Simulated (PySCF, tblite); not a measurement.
# C₂ClF₅: bond homolysis

Wanted: bond homolysis for C₂ClF₅ (`FC(F)(F)C(F)(F)Cl`).

Programs: tblite 0.8.0 and PySCF 2.14.0, with routines of our own; each step states its level. All values are computed. Atoms count from 0.

### Step 1. The starting structure

8 atoms, charge 0, multiplicity 1; geometry from: start built from the parent or by distance geometry.

### Step 2. Optimising the geometry with GFN2-xTB

The job: settings as JSON, then the geometry in Å.

```
{"job": {"kind": "relax", "xc": "GFN2-xTB", "basis": "xTB"}, "charge": 0, "multiplicity": 1}
F     -1.582700    -0.322400    -0.951600
C     -0.789800    -0.056600     0.106700
F     -1.149300     1.134700     0.726300
F     -0.875200    -1.034500     1.074600
C      0.667400     0.030700    -0.221400
F      0.890000     1.065300    -1.158800
F      1.132900    -1.150100    -0.806700
Cl     1.724900     0.351700     1.181800
```

On the command line:

```sh
> OMP_NUM_THREADS=1 python redox_run.py task.json out
```

One launch serves the whole session: the jobs run in the order shown.

The program printed:

```text
step      E/eV     max force
  0    -883.30798    3.390
  1    -883.61437    0.926
  2    -883.67800    0.718
  3    -883.69795    0.376
  4    -883.71110    0.230
  5    -883.71346    0.198
  6    -883.71629    0.076
  7    -883.71669    0.060
  8    -883.71715    0.045
  9    -883.71734    0.033
 10    -883.71747    0.035
 11    -883.71755    0.028
 12    -883.71764    0.029
 13    -883.71772    0.031
 14    -883.71780    0.026
 15    -883.71786    0.030
 16    -883.71792    0.028
 17    -883.71795    0.018
 18    -883.71796    0.008
```

The steps of the relaxation:

| step | energy from step 0 (eV) | largest force (eV/Å) |
| --- | --- | --- |
| 0 | 0.0000 | 3.3900 |
| 1 | -0.3064 | 0.9256 |
| 2 | -0.3700 | 0.7183 |
| 3 | -0.3900 | 0.3755 |
| 4 | -0.4031 | 0.2304 |
| 5 | -0.4055 | 0.1978 |
| 6 | -0.4083 | 0.0761 |
| 7 | -0.4087 | 0.0602 |
| 8 | -0.4092 | 0.0451 |
| 9 | -0.4094 | 0.0332 |
| 10 | -0.4095 | 0.0348 |
| 11 | -0.4096 | 0.0285 |
| 12 | -0.4097 | 0.0295 |
| 13 | -0.4097 | 0.0310 |
| 14 | -0.4098 | 0.0260 |
| 15 | -0.4099 | 0.0305 |
| 16 | -0.4099 | 0.0281 |
| 17 | -0.4100 | 0.0180 |
| 18 | -0.4100 | 0.0083 |

Close pairs (by a distance rule), those that changed most:

| bond | before (Å) | after (Å) | change (Å) |
| --- | --- | --- | --- |
| C4–F5 | 1.414 | 1.336 | -0.077 |
| C1–F2 | 1.390 | 1.328 | -0.062 |
| C4–F6 | 1.398 | 1.336 | -0.061 |
| C1–C4 | 1.496 | 1.554 | +0.058 |
| C1–F3 | 1.379 | 1.328 | -0.050 |
| F0–C1 | 1.349 | 1.329 | -0.020 |
| C4–Cl7 | 1.786 | 1.775 | -0.011 |

The next job starts from the end point, and lists it.

### Step 3. Vibrational analysis with GFN2-xTB

The job: settings as JSON, then the geometry in Å.

```
{"job": {"kind": "ir", "xc": "GFN2-xTB", "basis": "xTB"}, "charge": 0, "multiplicity": 1}
F     -1.535714    -0.310050    -0.894466
C     -0.767629    -0.053356     0.158762
F     -1.176482     1.089204     0.698684
F     -0.950352    -1.022688     1.048207
C      0.728188     0.040269    -0.252290
F      0.886058     1.012531    -1.155495
F      1.108484    -1.102318    -0.831729
Cl     1.725561     0.365234     1.179196
```

The program printed:

```text
mode    cm-1     km/mol
  1      40.0      0.17
  2     137.6      2.74
  3     171.8      4.71
  4     279.1      1.30
  5     287.9      0.02
  6     334.9      0.14
  7     390.1     34.16
  8     401.5      6.38
  9     489.3      8.62
 10     533.3      5.45
 11     570.1     40.04
 12     687.1     29.81
 13     862.1     85.95
 14    1049.9    168.21
 15    1088.5     97.84
 16    1118.2    279.98
 17    1126.2    345.04
 18    1177.7     74.27
ZPE 64.271  H(298)-E 87.119  G(298)-E -21.908 kJ/mol  S 365.68 J/(mol K)
```

The strongest bands and the atoms that carry them (share of the mass-weighted mode):

| cm⁻¹ | km/mol | atoms |
| --- | --- | --- |
| 390 | 34.2 | Cl7 51 %, F6 21 %, F5 21 % |
| 570 | 40.0 | F6 25 %, F5 25 %, C4 16 %, F0 13 % |
| 862 | 86.0 | C4 73 %, F0 12 % |
| 1050 | 168.2 | C4 39 %, C1 23 %, F5 12 %, F6 12 % |
| 1088 | 97.8 | C4 70 %, F6 13 %, F5 13 % |
| 1118 | 280.0 | C1 73 %, F0 14 % |
| 1126 | 345.0 | C1 71 %, F2 12 %, F3 12 % |
| 1178 | 74.3 | C1 48 %, C4 36 % |

### Step 4. Optimising the geometry at PBE0-D3(BJ)/def2-SVP

Settings changed since step 3:

```diff
@@ -1,2 +1,2 @@
-{"job": {"kind": "ir", "xc": "GFN2-xTB", "basis": "xTB"}, "charge": 0, "multiplicity": 1}
+{"job": {"xc": "PBE0", "basis": "def2-SVP", "d3": "d3bj", "grid": 1, "kind": "geom"}, "charge": 0, "multiplicity": 1}
 F     -1.535714    -0.310050    -0.894466
```

The program printed:

```text
step   0  E = -1034.34354459  max force = 0.011823
step   1  E = -1034.34030250  max force = 0.024442
step   2  E = -1034.34384473  max force = 0.013734
step   3  E = -1034.34447374  max force = 0.005362
step   4  E = -1034.34456397  max force = 0.002834
step   5  E = -1034.34457489  max force = 0.000470
step   6  E = -1034.34457544  max force = 0.000170
optimisation converged
```

Wall time 41 s (1 thread of Arm Neoverse V1, shared host).

Relaxation path: (the energy doesn't fall at every step)

| step | energy from step 0 (eV) | largest force component (eV/Å) |
| --- | --- | --- |
| 0 | 0.0000 | 0.6080 |
| 1 | 0.0882 | 1.2569 |
| 2 | -0.0082 | 0.7062 |
| 3 | -0.0253 | 0.2757 |
| 4 | -0.0277 | 0.1457 |
| 5 | -0.0280 | 0.0242 |
| 6 | -0.0281 | 0.0087 |

Distances of close pairs at the start and the end, largest changes first:

| bond | before (Å) | after (Å) | change (Å) |
| --- | --- | --- | --- |
| C4–Cl7 | 1.775 | 1.760 | -0.015 |
| C4–F5 | 1.336 | 1.328 | -0.008 |
| C4–F6 | 1.336 | 1.328 | -0.008 |
| C1–C4 | 1.554 | 1.547 | -0.007 |
| C1–F3 | 1.328 | 1.322 | -0.006 |
| C1–F2 | 1.328 | 1.323 | -0.006 |
| F0–C1 | 1.329 | 1.325 | -0.004 |

The final coordinates are the input of the step that follows.

| at the end point | value |
| --- | --- |
| point group (found at 0.08 Å tolerance) | Cs |
| rotational constants (GHz, main isotopes) | 2.363, 1.534, 1.380 |
| dipole moment (D) | 0.34 |

### Step 5. Single point (C₂ClF₅): M06-2X/def2-TZVP

Geometry: PBE0-D3(BJ)/def2-SVP.

The job: settings as JSON, then the geometry in Å.

```
{"job": {"kind": "sp", "xc": "M06-2X", "basis": "def2-TZVP", "grid": 3}, "charge": 0, "multiplicity": 1}
F     -1.296824     0.153920     1.197531
C     -0.045824     0.179334     0.762546
F      0.451220     1.389850     0.953942
F      0.665629    -0.699819     1.447924
C     -0.030551    -0.176202    -0.743439
F     -0.784908     0.701388    -1.394705
F     -0.554968    -1.386446    -0.898022
Cl     1.611530    -0.145372    -1.374757
```

The program printed:

```text
coarse grid: 43176 points
cycle   1  E = -1035.4120330742  dE =  1.698e+00  |g| = 1.227e+00  |ddm| = 2.475e+00
cycle   2  E = -1035.2439360153  dE =  1.681e-01  |g| = 1.686e+00  |ddm| = 1.417e+00
cycle   3  E = -1035.6873192765  dE = -4.434e-01  |g| = 6.726e-02  |ddm| = 7.270e-01
cycle   4  E = -1035.6880367134  dE = -7.174e-04  |g| = 3.285e-02  |ddm| = 5.576e-02
cycle   5  E = -1035.6882128337  dE = -1.761e-04  |g| = 9.899e-03  |ddm| = 2.315e-02
cycle   6  E = -1035.6882284818  dE = -1.565e-05  |g| = 2.536e-03  |ddm| = 5.759e-03
cycle   7  E = -1035.6882296913  dE = -1.210e-06  |g| = 5.954e-04  |ddm| = 1.931e-03
final grid: 118432 points
cycle   8  E = -1035.6901766997  dE = -1.330e-05  |g| = 2.885e-03  |ddm| = 1.485e-02
cycle   9  E = -1035.6901774575  dE = -7.578e-07  |g| = 1.752e-03  |ddm| = 3.034e-03
cycle  10  E = -1035.6901778270  dE = -3.694e-07  |g| = 3.144e-04  |ddm| = 1.075e-03
cycle  11  E = -1035.6901778401  dE = -1.310e-08  |g| = 1.313e-04  |ddm| = 1.910e-04
cycle  12  E = -1035.6901778430  dE = -2.922e-09  |g| = 2.339e-05  |ddm| = 8.133e-05
converged SCF energy = -1035.6901778430
```

Wall time 32 s (1 thread of Arm Neoverse V1, shared host); peak memory 0.96 GiB.

### Step 6. Relaxing the molecule with GFN2-xTB

This step treats CF₃ radical, labelled `F[C](F)F` (the label fixes atoms and charge, not where charge and spin sit).

The job: settings as JSON, then the geometry in Å.

```
{"job": {"kind": "relax", "xc": "GFN2-xTB", "basis": "xTB"}, "charge": 0, "multiplicity": 2}
F     -1.280600     0.147800     1.192200
C     -0.056600     0.188000     0.739500
F      0.468700     1.382200     0.957100
F      0.663100    -0.685200     1.427300
```

The program printed:

```text
step      E/eV     max force
  0    -442.10631    1.247
  1    -442.14332    0.821
  2    -442.18096    0.312
  3    -442.18349    0.078
  4    -442.18362    0.020
  5    -442.18363    0.015
  6    -442.18366    0.010
  7    -442.18366    0.003
```

Step by step:

| step | energy from step 0 (eV) | largest force (eV/Å) |
| --- | --- | --- |
| 0 | 0.0000 | 1.2474 |
| 1 | -0.0370 | 0.8214 |
| 2 | -0.0747 | 0.3116 |
| 3 | -0.0772 | 0.0777 |
| 4 | -0.0773 | 0.0203 |
| 5 | -0.0773 | 0.0152 |
| 6 | -0.0773 | 0.0105 |
| 7 | -0.0773 | 0.0032 |

Distances of close pairs at the start and the end, largest changes first:

| bond | before (Å) | after (Å) | change (Å) |
| --- | --- | --- | --- |
| F0–C1 | 1.306 | 1.320 | +0.014 |
| C1–F3 | 1.324 | 1.320 | -0.004 |
| C1–F2 | 1.323 | 1.320 | -0.003 |

The final coordinates are the input of the step that follows.

### Step 7. Infrared spectrum with GFN2-xTB

The job: settings as JSON, then the geometry in Å.

```
{"job": {"kind": "ir", "xc": "GFN2-xTB", "basis": "xTB"}, "charge": 0, "multiplicity": 2}
F     -1.311718     0.151409     1.172083
C     -0.045291     0.196251     0.802636
F      0.467998     1.405734     0.930080
F      0.683681    -0.720563     1.411436
```

The program printed:

```text
mode    cm-1     km/mol
  1     435.8     12.72
  2     435.8     12.71
  3     531.9     28.14
  4    1014.3      8.54
  5    1207.1    342.45
  6    1207.5    342.27
ZPE 28.904  H(298)-E 40.976  G(298)-E -38.861 kJ/mol  S 267.77 J/(mol K)
```

The strongest bands and the atoms that carry them (share of the mass-weighted mode):

| cm⁻¹ | km/mol | atoms |
| --- | --- | --- |
| 436 | 12.7 | F0 35 %, F2 34 %, F3 22 % |
| 436 | 12.7 | F3 39 %, F2 26 %, F0 26 % |
| 532 | 28.1 | C1 46 %, F0 18 %, F2 18 %, F3 18 % |
| 1014 | 8.5 | C1 36 %, F3 21 %, F2 21 %, F0 21 % |
| 1207 | 342.4 | C1 71 %, F3 16 %, F2 13 % |
| 1208 | 342.3 | C1 71 %, F0 19 % |

### Step 8. Optimising the geometry at PBE0-D3(BJ)/def2-SVP

This step treats CF₃ radical, labelled `F[C](F)F` (the label fixes atoms and charge, not where charge and spin sit).

The job: settings as JSON, then the geometry in Å.

```
{"job": {"xc": "PBE0", "basis": "def2-SVP", "d3": "d3bj", "grid": 1, "kind": "geom"}, "charge": 0, "multiplicity": 2}
F     -1.311718     0.151409     1.172083
C     -0.045291     0.196251     0.802636
F      0.467998     1.405734     0.930080
F      0.683681    -0.720563     1.411436
```

The program printed:

```text
step   0  E = -336.98249015  max force = 0.011949
step   1  E = -336.98292527  max force = 0.007149
step   2  E = -336.98304177  max force = 0.002062
step   3  E = -336.98306099  max force = 0.000278
step   4  E = -336.98306116  max force = 0.000234
optimisation converged
```

It took 6 s on 1 thread of Arm Neoverse V1, shared host.

Relaxation path:

| step | energy from step 0 (eV) | largest force component (eV/Å) |
| --- | --- | --- |
| 0 | 0.0000 | 0.6144 |
| 1 | -0.0118 | 0.3676 |
| 2 | -0.0150 | 0.1060 |
| 3 | -0.0155 | 0.0143 |
| 4 | -0.0155 | 0.0120 |

Distances of close pairs at the start and the end, largest changes first:

| bond | before (Å) | after (Å) | change (Å) |
| --- | --- | --- | --- |
| C1–F3 | 1.320 | 1.310 | -0.010 |
| C1–F2 | 1.320 | 1.311 | -0.009 |
| F0–C1 | 1.320 | 1.311 | -0.009 |

Final coordinates:

```
F     1.04941    0.85974    1.10045
C    -0.03755    0.19573    0.79212
F    -0.10511   -0.94253    1.43820
F    -1.11217    0.91988    0.98545
```

| at the end point | value |
| --- | --- |
| point group (found at 0.08 Å tolerance) | C3v |
| rotational constants (GHz, main isotopes) | 10.977, 10.957, 5.671 |
| dipole moment (D) | 0.23 |
| ⟨S²⟩ | 0.752 |

### Step 9. Relaxing the molecule with GFN2-xTB

This step treats CClF₂ radical, labelled `F[C](F)Cl` (the label fixes atoms and charge, not where charge and spin sit).

The job: settings as JSON, then the geometry in Å.

```
{"job": {"kind": "relax", "xc": "GFN2-xTB", "basis": "xTB"}, "charge": 0, "multiplicity": 2}
C     -0.014300    -0.182300    -0.748700
F     -0.795600     0.710000    -1.417700
F     -0.537500    -1.394100    -0.894800
Cl     1.609000    -0.130800    -1.395400
```

The program printed:

```text
step      E/eV     max force
  0    -437.20350    1.795
  1    -437.25641    1.073
  2    -437.28935    0.532
  3    -437.29963    0.373
  4    -437.30494    0.214
  5    -437.30591    0.069
  6    -437.30603    0.017
  7    -437.30604    0.011
  8    -437.30605    0.009
```

Relaxation path:

| step | energy from step 0 (eV) | largest force (eV/Å) |
| --- | --- | --- |
| 0 | 0.0000 | 1.7950 |
| 1 | -0.0529 | 1.0727 |
| 2 | -0.0858 | 0.5322 |
| 3 | -0.0961 | 0.3732 |
| 4 | -0.1014 | 0.2135 |
| 5 | -0.1024 | 0.0687 |
| 6 | -0.1025 | 0.0173 |
| 7 | -0.1025 | 0.0108 |
| 8 | -0.1026 | 0.0093 |

Close pairs (by a distance rule), those that changed most:

| bond | before (Å) | after (Å) | change (Å) |
| --- | --- | --- | --- |
| C0–Cl3 | 1.748 | 1.699 | -0.049 |
| C0–F1 | 1.362 | 1.332 | -0.030 |
| C0–F2 | 1.328 | 1.332 | +0.004 |

The next job starts from the end point, and lists it.

### Step 10. Infrared spectrum with GFN2-xTB

The job: settings as JSON, then the geometry in Å.

```
{"job": {"kind": "ir", "xc": "GFN2-xTB", "basis": "xTB"}, "charge": 0, "multiplicity": 2}
C      0.009827    -0.188518    -0.839847
F     -0.812515     0.707389    -1.383205
F     -0.559595    -1.392514    -0.866808
Cl     1.623855    -0.123443    -1.366771
```

The program printed:

```text
mode    cm-1     km/mol
  1     324.2      0.48
  2     382.1     20.45
  3     467.3      5.06
  4     699.5      5.89
  5    1093.5    243.86
  6    1144.1    207.21
ZPE 24.588  H(298)-E 37.462  G(298)-E -48.730 kJ/mol  S 289.09 J/(mol K)
```

Which atoms move in the most intense modes:

| cm⁻¹ | km/mol | atoms |
| --- | --- | --- |
| 324 | 0.5 | F1 34 %, F2 34 %, Cl3 20 %, C0 13 % |
| 382 | 20.4 | Cl3 37 %, F2 27 %, F1 27 % |
| 467 | 5.1 | C0 46 %, F1 26 %, F2 26 % |
| 700 | 5.9 | C0 52 %, Cl3 23 %, F2 13 %, F1 13 % |
| 1094 | 243.9 | C0 62 %, F2 19 %, F1 19 % |
| 1144 | 207.2 | C0 69 %, F1 16 %, F2 15 % |

### Step 11. Optimising the geometry at PBE0-D3(BJ)/def2-SVP

This step treats CClF2 radical, labelled `F[C](F)Cl` (the label fixes atoms and charge, not where charge and spin sit).

The job: settings as JSON, then the geometry in Å.

```
{"job": {"xc": "PBE0", "basis": "def2-SVP", "d3": "d3bj", "grid": 1, "kind": "geom"}, "charge": 0, "multiplicity": 2}
C      0.009827    -0.188518    -0.839847
F     -0.812515     0.707389    -1.383205
F     -0.559595    -1.392514    -0.866808
Cl     1.623855    -0.123443    -1.366771
```

The program printed:

```text
step   0  E = -697.21019230  max force = 0.029490
step   1  E = -697.20301654  max force = 0.044759
step   2  E = -697.20863137  max force = 0.027275
step   3  E = -697.21016130  max force = 0.012129
step   4  E = -697.21137527  max force = 0.001822
step   5  E = -697.21139278  max force = 0.000474
step   6  E = -697.21139300  max force = 0.000116
optimisation converged
```

It took 11 s on 1 thread of Arm Neoverse V1, shared host.

Along the way: (the energy doesn't fall at every step)

| step | energy from step 0 (eV) | largest force component (eV/Å) |
| --- | --- | --- |
| 0 | 0.0000 | 1.5164 |
| 1 | 0.1953 | 2.3016 |
| 2 | 0.0425 | 1.4025 |
| 3 | 0.0008 | 0.6237 |
| 4 | -0.0322 | 0.0937 |
| 5 | -0.0327 | 0.0244 |
| 6 | -0.0327 | 0.0060 |

Distances of close pairs at the start and the end, largest changes first:

| bond | before (Å) | after (Å) | change (Å) |
| --- | --- | --- | --- |
| C0–Cl3 | 1.699 | 1.729 | +0.030 |
| C0–F2 | 1.332 | 1.311 | -0.021 |
| C0–F1 | 1.332 | 1.311 | -0.021 |

The end geometry:

```xyz
4

C    -0.09985   -0.13531   -0.87836
F    -0.90238   -1.13319   -1.15990
F     0.92100   -0.54411   -0.16422
Cl    0.34288    0.81494   -2.25392
```

| at the end point | value |
| --- | --- |
| point group (found at 0.08 Å tolerance) | Cs |
| rotational constants (GHz, main isotopes) | 11.030, 4.961, 3.494 |
| dipole moment (D) | 0.24 |
| ⟨S²⟩ | 0.752 |

[end of part 1 of 3]
